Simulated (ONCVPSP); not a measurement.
**F: generating and testing an ONCV potential**

Do these settings give a usable potential? It is generated, then checked for transferability, scattering, ghosts and hardness.

The numbers are computed with ONCVPSP 4.0.1.1 (patched build) (PBEsol, scalar-relativistic, spin-unpolarised reference atom).

## Step 1: Settings

The settings as typed:

| Item | Value |
| --- | --- |
| element | fluorine (F, Z = 9) |
| type | optimised norm-conserving Vanderbilt (ONCV) |
| frozen core | [He] |
| valence charge | 7 |
| reference configuration | 2s2 2p5 |
| partial waves | 2s: rc 0.80 bohr, ncon 5, nbas 8, qcut 6.8 1/bohr, 3 projectors, debl 2.6 Ha; 2p: rc 0.95 bohr, ncon 4, nbas 8, qcut 18 1/bohr, 3 projectors, debl 3.5 Ha; d scattering state at 0.28 Ha: rc 0.90 bohr, ncon 4, nbas 8, qcut 11.1 1/bohr, 2 projectors, debl 2.5 Ha |
| local potential | polynomial inside 0.70 bohr (lpopt 5, dvloc0 0 Ha) |
| core correction | polynomial model core, fcfact 0.2 |

The outer shells as boxes (Hund's rule for the drawing; the calculation is spin-unpolarised):

```
[He] core
2s [↑↓]
2p [↑↓][↑↓][↑ ]
```

## Step 2: The generation run

File F.dat:

```
# ATOM AND REFERENCE CONFIGURATION
# atsym  z   nc   nv     iexc    psfile
  F 9.00    1    2  -116133      upf
#
#   n    l    f
    1    0    2.00
    2    0    2.00
    2    1    5.00
#
# PSEUDOPOTENTIAL AND OPTIMIZATION
# lmax
    2
#
#   l,   rc,      ep,       ncon, nbas, qcut
    0    0.80    0.00    5    8    6.80
    1    0.95    0.00    4    8   18.00
    2    0.90    0.28    4    8   11.10
#
# LOCAL POTENTIAL
# lloc, lpopt,  rc(5),   dvloc0
    4    5    0.70    0.00
#
# VANDERBILT-KLEINMAN-BYLANDER PROJECTORs
# l, nproj, debl
    0    3    2.60
    1    3    3.50
    2    2    2.50
#
# MODEL CORE CHARGE
# icmod, fcfact, rcfact
    1    0.20    0.00
#
# LOG DERIVATIVE ANALYSIS
# epsh1, epsh2, depsh
   -3.00    5.00    0.02
#
# OUTPUT GRID
# rlmax, drl
    6.00    0.01
#
# TEST CONFIGURATIONS
# ncnf
    4
# nvcnf
#   n    l    f
    2
    2    0    2.00
    2    1    4.00
#
    2
    2    0    2.00
    2    1    3.00
#
    2
    2    0    2.00
    2    1    2.00
#
    2
    2    0    2.00
    2    1    4.50
#
```

Started as:

```
$ oncvpsp.x < F.dat > F.out
```

What the program wrote to F.out (without the consistency checks and plot data):

```text
ONCVPSP  (Optimized Norm-Conservinng Vanderbilt PSeudopotential)
scalar-relativistic version 4.0.1.1, modified

#   n    l    f        energy (Ha)
    1    0    2.00    -2.4297297E+01
    2    0    2.00    -1.0922101E+00
    2    1    5.00    -4.0614829E-01

Reference configufation results
  iterations    20
  all-electron total energy (Ha)   -9.94479506D+01

Begin loop to  construct optimized pseudo wave functions
and semi-local pseudopoentials for all angular momenta

   Wellstate for l =  0  n =  3
     eigenvalue =   1.5078
     asymptotic potential =   2.0078
     half-point radius =  1.9804

   Wellstate for l =  0  n =  4
     eigenvalue =   4.1078
     asymptotic potential =   4.6078
     half-point radius =  2.2085

Calculating optimized projector #   1

 for l=   0

    Fraction of norm inside rc  0.376800
    Optimizing pswf for qcut=   6.78 a_B^-1,  ecut=  22.95 Ha
    Residual kinetic energy error=  3.80D-02 Ha

    Energy error per electron        Cutoff
         Ha          eV             Ha
         0.01000     0.27211       66.01
         0.00100     0.02721      206.73
         0.00010     0.00272      253.43
         0.00001     0.00027      283.37

Calculating optimized projector #   2

 for l=   0

    Fraction of norm inside rc  0.100151
    Optimizing pswf for qcut=   6.78 a_B^-1,  ecut=  22.95 Ha
    Residual kinetic energy error=  1.81D-02 Ha

    Energy error per electron        Cutoff
         Ha          eV             Ha
         0.01000     0.27211       28.10
         0.00100     0.02721       88.78
         0.00010     0.00272      277.78
         0.00001     0.00027      351.76

Calculating optimized projector #   3

 for l=   0

    Fraction of norm inside rc  0.055864
    Optimizing pswf for qcut=   6.78 a_B^-1,  ecut=  22.95 Ha
    Residual kinetic energy error=  2.02D-02 Ha

    Energy error per electron        Cutoff
         Ha          eV             Ha
         0.01000     0.27211       28.70
         0.00100     0.02721       77.22
         0.00010     0.00272      270.74
         0.00001     0.00027      335.32

   Wellstate for l =  1  n =  4
     eigenvalue =   3.0939
     asymptotic potential =   3.5939
     half-point radius =  2.6622

   Wellstate for l =  1  n =  5
     eigenvalue =   6.5939
     asymptotic potential =   7.0939
     half-point radius =  2.4560

Calculating optimized projector #   1

 for l=   1

    Fraction of norm inside rc  0.491043
    Optimizing pswf for qcut=  17.98 a_B^-1,  ecut= 161.73 Ha
    Residual kinetic energy error=  4.54D-09 Ha

    Energy error per electron        Cutoff
         Ha          eV             Ha
         0.01000     0.27211       60.74
         0.00100     0.02721       83.65
         0.00010     0.00272      103.09
         0.00001     0.00027      119.68

Calculating optimized projector #   2

 for l=   1

    Fraction of norm inside rc  0.069626
    Optimizing pswf for qcut=  17.98 a_B^-1,  ecut= 161.73 Ha
    Residual kinetic energy error=  3.05D-09 Ha

    Energy error per electron        Cutoff
         Ha          eV             Ha
         0.01000     0.27211       55.94
         0.00100     0.02721       80.77
         0.00010     0.00272      102.43
         0.00001     0.00027      120.46

Calculating optimized projector #   3

 for l=   1

    Fraction of norm inside rc  0.050996
    Optimizing pswf for qcut=  17.98 a_B^-1,  ecut= 161.73 Ha
    Residual kinetic energy error=  1.69D-08 Ha

    Energy error per electron        Cutoff
         Ha          eV             Ha
         0.01000     0.27211       61.65
         0.00100     0.02721       87.68
         0.00010     0.00272      109.79
         0.00001     0.00027      127.93

   Wellstate for l =  2  n =  3
     eigenvalue =   0.2800
     asymptotic potential =   0.7800
     half-point radius =  8.7263

   Wellstate for l =  2  n =  4
     eigenvalue =   2.7800
     asymptotic potential =   3.2800
     half-point radius =  2.8048

Calculating optimized projector #   1

 for l=   2

    Fraction of norm inside rc  0.000261
    Optimizing pswf for qcut=  11.12 a_B^-1,  ecut=  61.80 Ha
    Residual kinetic energy error=  4.82D-08 Ha

    Energy error per electron        Cutoff
         Ha          eV             Ha
         0.01000     0.27211        0.83
         0.00100     0.02721        2.95
         0.00010     0.00272       10.43
         0.00001     0.00027       25.12

Calculating optimized projector #   2

 for l=   2

    Fraction of norm inside rc  0.042910
    Optimizing pswf for qcut=  11.12 a_B^-1,  ecut=  61.80 Ha
    Residual kinetic energy error=  1.85D-05 Ha

    Energy error per electron        Cutoff
         Ha          eV             Ha
         0.01000     0.27211       17.86
         0.00100     0.02721       34.63
         0.00010     0.00272       51.34
         0.00001     0.00027       65.66

Construct Vanderbilt / Kleinmman-Bylander projectors

B matrix Hermiticity error, ll=   0
   1   2    2.1404E-04
   1   3   -3.8978E-04
   2   3    1.2315E-04

  Orthonormal projector coefficients -2.7805E+02  2.4542E+01  8.7087E+00

B matrix Hermiticity error, ll=   1
   1   2   -2.1171E-04
   1   3    3.3200E-04
   2   3    1.1675E-04

  Orthonormal projector coefficients -1.2401E+01 -3.9146E+00 -4.4508E-01

B matrix Hermiticity error, ll=   2
   1   2    1.8429E-06

  Orthonormal projector coefficients -6.9753E+00 -8.6585E-01

Model core correction analysis
  based on d2Exc/dn_idn_j

d2excae - all-electron derivatives

   -3.595068D-02   -3.027214D-02
   -3.045642D-02   -2.989528D-02

d2excps - pseudofunction derivatives with no core correction

   -3.554863D-02   -3.229166D-02
   -3.247528D-02   -3.195774D-02

rms 2nd derivative error    1.772687E-03

Polynomial model core charge

d2excps - pseudofunction derivatives with core correction

   -3.495731D-02   -3.132692D-02
   -3.151083D-02   -3.051846D-02

rms 2nd derivative error    9.486128E-04

Pseudoatom total energy  -24.105677

Diagnostic tests using Vanderbilt-Kleinman-Bylander pseudopotentials
  1 or more projectors used as specified by nproj input data

   l    rcore       rmatch      e in        delta e   norm test  slope test

   0   0.8037126   0.8281151  -1.0922101  -0.0000267   1.0000621   1.0001678
   0   0.8037126   0.8281151   1.5077899   0.0000228   1.0002530   1.0002530
   0   0.8037126   0.8281151   4.1077899   0.0000268   1.0003789   1.0003789

   1   0.9502639   0.9791160  -0.4061483  -0.0000565   1.0000462   0.9999377
   1   0.9502639   0.9791160   3.0938517  -0.0000157   1.0002348   1.0002348
   1   0.9502639   0.9791160   6.5938517   0.0000175   1.0003813   1.0003813

   2   0.9004558   0.9277956   0.2800000   0.0000149   1.0000844   1.0000844
   2   0.9004558   0.9277956   2.7800000   0.0000615   1.0001341   1.0001341

 Testing for bound ghosts
   n   l    E NL Schr. Eq   E Basis Diag.   E Cutoff

       0                      -33.904922    537.39  WARNING - GHOST(-)
   1   0       -1.092237       -1.043424    537.39

   2   1       -0.406205       -0.369452    436.39

 Testing for highly-localized positive-energy ghosts
       l    <radius>/rc     E Basis Diag.   E Cutoff

Test configuration 0

   n   l     f        eae           eps        diff
   1   0  2.0000  -24.29729709
   2   0  2.0000   -1.09221012   -1.09223685   -2.67D-05
   2   1  5.0000   -0.40614829   -0.40620483   -5.65D-05

    Total energies and differences
      AE_ref= -9.94479506D+01  AE_tst= -9.94479506D+01  dif=  0.00D+00
      PS_ref= -2.41056769D+01  PS_tst= -2.41056769D+01  dif= -2.84D-14
      PSP excitation error=  2.84D-14

Test configuration 1

   n   l     f        eae           eps        diff
   1   0  2.0000  -25.05871057
   2   0  2.0000   -1.73391728   -1.73408840   -1.71D-04
   2   1  4.0000   -1.03707069   -1.03696201    1.09D-04

    Total energies and differences
      AE_ref= -9.94479506D+01  AE_tst= -9.87380723D+01  dif=  7.10D-01
      PS_ref= -2.41056769D+01  PS_tst= -2.33957476D+01  dif=  7.10D-01
      PSP excitation error= -5.11D-05

Test configuration 2

   n   l     f        eae           eps        diff
   1   0  2.0000  -26.01773783
   2   0  2.0000   -2.48991970   -2.48995248   -3.28D-05
   2   1  3.0000   -1.79621314   -1.79527345    9.40D-04

    Total energies and differences
      AE_ref= -9.94479506D+01  AE_tst= -9.73313756D+01  dif=  2.12D+00
      PS_ref= -2.41056769D+01  PS_tst= -2.19894250D+01  dif=  2.12D+00
      PSP excitation error=  3.23D-04

Test configuration 3

   n   l     f        eae           eps        diff
   1   0  2.0000  -27.15917811
   2   0  2.0000   -3.34176194   -3.34085981    9.02D-04
   2   1  2.0000   -2.66750771   -2.66419958    3.31D-03

    Total energies and differences
      AE_ref= -9.94479506D+01  AE_tst= -9.51084546D+01  dif=  4.34D+00
      PS_ref= -2.41056769D+01  PS_tst= -1.97683621D+01  dif=  4.34D+00
      PSP excitation error=  2.18D-03

Test configuration 4

   n   l     f        eae           eps        diff
   1   0  2.0000  -24.65183087
   2   0  2.0000   -1.39705573   -1.39716809   -1.12D-04
   2   1  4.5000   -0.70409978   -0.70412084   -2.11D-05

    Total energies and differences
      AE_ref= -9.94479506D+01  AE_tst= -9.91719592D+01  dif=  2.76D-01
      PS_ref= -2.41056769D+01  PS_tst= -2.38296433D+01  dif=  2.76D-01
      PSP excitation error= -4.23D-05
```

Run time: 6.1 s. Hardware: 1 thread of Neoverse-V1, shared host.

Partial waves on a coarse radial grid (AE all-electron, PS pseudo):

| r (bohr) | 2s AE | 2s PS |
| --- | --- | --- |
| 0.047 | -0.3681 | 0.0601 |
| 0.095 | -0.4503 | 0.1265 |
| 0.142 | -0.3732 | 0.1976 |
| 0.190 | -0.2146 | 0.2731 |
| 0.237 | -0.0280 | 0.3454 |
| 0.285 | 0.1663 | 0.4164 |
| 0.332 | 0.3448 | 0.4871 |
| 0.380 | 0.5071 | 0.5663 |
| 0.427 | 0.6431 | 0.6530 |
| 0.475 | 0.7576 | 0.7465 |
| 0.522 | 0.8467 | 0.8335 |
| 0.570 | 0.9162 | 0.9082 |
| 0.617 | 0.9652 | 0.9620 |
| 0.665 | 0.9985 | 0.9977 |
| 0.712 | 1.0168 | 1.0167 |
| 0.760 | 1.0235 | 1.0234 |
| 0.807 | 1.0201 | 1.0200 |
| 0.855 | 1.0084 | 1.0084 |
| 0.902 | 0.9905 | 0.9904 |
| 0.950 | 0.9669 | 0.9669 |
| 0.997 | 0.9399 | 0.9399 |
| 1.045 | 0.9093 | 0.9093 |
| 1.092 | 0.8772 | 0.8772 |
| 1.140 | 0.8430 | 0.8429 |
| 1.187 | 0.8086 | 0.8086 |
| 1.235 | 0.7731 | 0.7730 |

Densities times 4π (e/bohr³); a dash where the program caps the true core:

| r (bohr) | pseudo valence | true core | model core |
| --- | --- | --- | --- |
| 0.047 | 4.262 | – | 91.15 |
| 0.142 | 11.41 | – | 80.4 |
| 0.237 | 19.14 | 85.69 | 48.37 |
| 0.332 | 22.43 | 17.44 | 16.58 |
| 0.427 | 21.68 | 3.637 | 3.637 |
| 0.522 | 18.98 | 0.7784 | 0.7784 |
| 0.617 | 15.57 | 0.1694 | 0.1694 |
| 0.712 | 12.2 | 0.03744 | 0.03744 |
| 0.807 | 9.339 | 0.00838 | 0.00838 |
| 0.902 | 7.046 | 0.001889 | 0.001889 |
| 0.997 | 5.266 | 0.0004301 | 0.0004301 |
| 1.092 | 3.917 | 9.961e-05 | 9.961e-05 |
| 1.187 | 2.908 | 2.319e-05 | 2.319e-05 |

## Step 3: Transferability, from the output's test configurations

Excitation and ionisation energies from 2s2 2p5, with the error of the potential.

```tsv
valence configuration	charge	ΔE all-electron (eV)	error AE − PS (meV)
2s2 2p4	+1	19.317	-1.4
2s2 2p3	+2	57.595	+8.8
2s2 2p2	+3	118.084	+59
2s2 2p4.5	+0.5	7.510	-1.2
```

## Step 4: Logarithmic derivatives

Taken from the files of the generation run. The phase is arctan(r·R′/R) of the radial function R, unwrapped, with energies in Ha. A pole is an energy at which the radial function vanishes at the test radius. The pseudo phase is shifted by a multiple of π to meet the all-electron one at the reference energy. Levels narrower than the energy grid can be missing from the poles. The last column is the largest difference on the grid between −0.5 and +0.5 Ha.

| channel | radius (bohr) | reference (Ha) | poles AE | poles PS | window around the reference with phases within 0.05 rad (Ha) | largest difference near zero (rad) |
| --- | --- | --- | --- | --- | --- | --- |
| s | 0.81 | -1.09 | none | none | the whole range | 0.000 |
| p | 0.96 | -0.41 | 2.54 | 2.54 | the whole range | 0.000 |
| d | 0.91 | 0.28 | none | none | the whole range | 0.000 |

Phases (rad) along the scan:

| E (Ha) | p AE | p PS | d AE | d PS |
| --- | --- | --- | --- | --- |
| -2.98 | 0.589 | 0.589 | 1.097 | 1.097 |
| -2.54 | 0.398 | 0.398 | 1.072 | 1.072 |
| -2.10 | 0.141 | 0.141 | 1.044 | 1.044 |
| -1.66 | -0.173 | -0.173 | 1.012 | 1.012 |
| -1.22 | -0.498 | -0.498 | 0.975 | 0.975 |
| -0.78 | -0.777 | -0.777 | 0.932 | 0.932 |
| -0.34 | -0.991 | -0.991 | 0.882 | 0.882 |
| 0.10 | -1.149 | -1.150 | 0.823 | 0.823 |
| 0.54 | -1.268 | -1.268 | 0.752 | 0.752 |
| 0.98 | -1.359 | -1.359 | 0.666 | 0.666 |
| 1.42 | -1.432 | -1.432 | 0.563 | 0.563 |
| 1.86 | -1.492 | -1.492 | 0.439 | 0.439 |
| 2.30 | -1.545 | -1.545 | 0.290 | 0.290 |
| 2.74 | -1.592 | -1.592 | 0.120 | 0.120 |
| 3.18 | -1.636 | -1.636 | -0.068 | -0.068 |
| 3.62 | -1.679 | -1.679 | -0.262 | -0.262 |
| 4.06 | -1.721 | -1.721 | -0.447 | -0.447 |
| 4.50 | -1.766 | -1.766 | -0.615 | -0.615 |
| 4.94 | -1.814 | -1.814 | -0.759 | -0.759 |

## Step 5: Convergence and ghost test

From the same output: the cutoffs (Ha) at which the residual kinetic energy of the hardest occupied pseudo-wave falls to 1 and 0.1 mHa per electron are 207 Ha and 253 Ha.

The program's own ghost test: GHOST(-) flagged for s at -922.6 eV; no localised positive-energy state flagged.

Cutoff (Ha) at which the first wave of each channel reaches a given error (Ha per electron):

| error | s | p | d |
| --- | --- | --- | --- |
| 1.0e-02 | 66.0 | 60.7 | 0.8 |
| 3.2e-03 | 165.9 | 73.0 | 1.3 |
| 1.0e-03 | 206.7 | 83.6 | 2.9 |
| 3.2e-04 | 232.6 | 94.0 | 5.8 |
| 1.0e-04 | 253.4 | 103.1 | 10.4 |
| 3.2e-05 | 269.9 | 111.8 | 17.1 |
| 1.0e-05 | 283.4 | 119.7 | 25.1 |

## Step 6: Outcome

| quantity | value |
| --- | --- |
| cutoffs for 1 and 0.1 mHa per electron, occupied waves | 207 Ha and 253 Ha |
| bound ghosts | s at -922.60 eV |
| GHOST(+) flags | none at low energy |
| largest test error (AE − PS) | +59 meV, for 2s2 2p2 |
| largest phase difference near zero energy, channels read | 0.000 rad |
| rms error of d²Exc/dn², without and with the model core | 1.77 and 0.95 mHa |

What this shows: A bound ghost (s) makes it unfit for use: electrons can fall into a state that the atom doesn't have. By total energies transferability is fair: the largest error is 59 meV on 118.1 eV, for 2s2 2p2. That test lies far up in energy; among those under 40 eV, nearer to bonding, the largest error is 1.4 meV. By its cutoff, 207 Ha for the looser tolerance, it is very hard. At the looser tolerance the 2s wave is the slowest; 2p needs 84 Ha. Near zero energy the phases of the channels with partial waves agree within 0.001 rad. All of this concerns the isolated atom, not yet a solid.
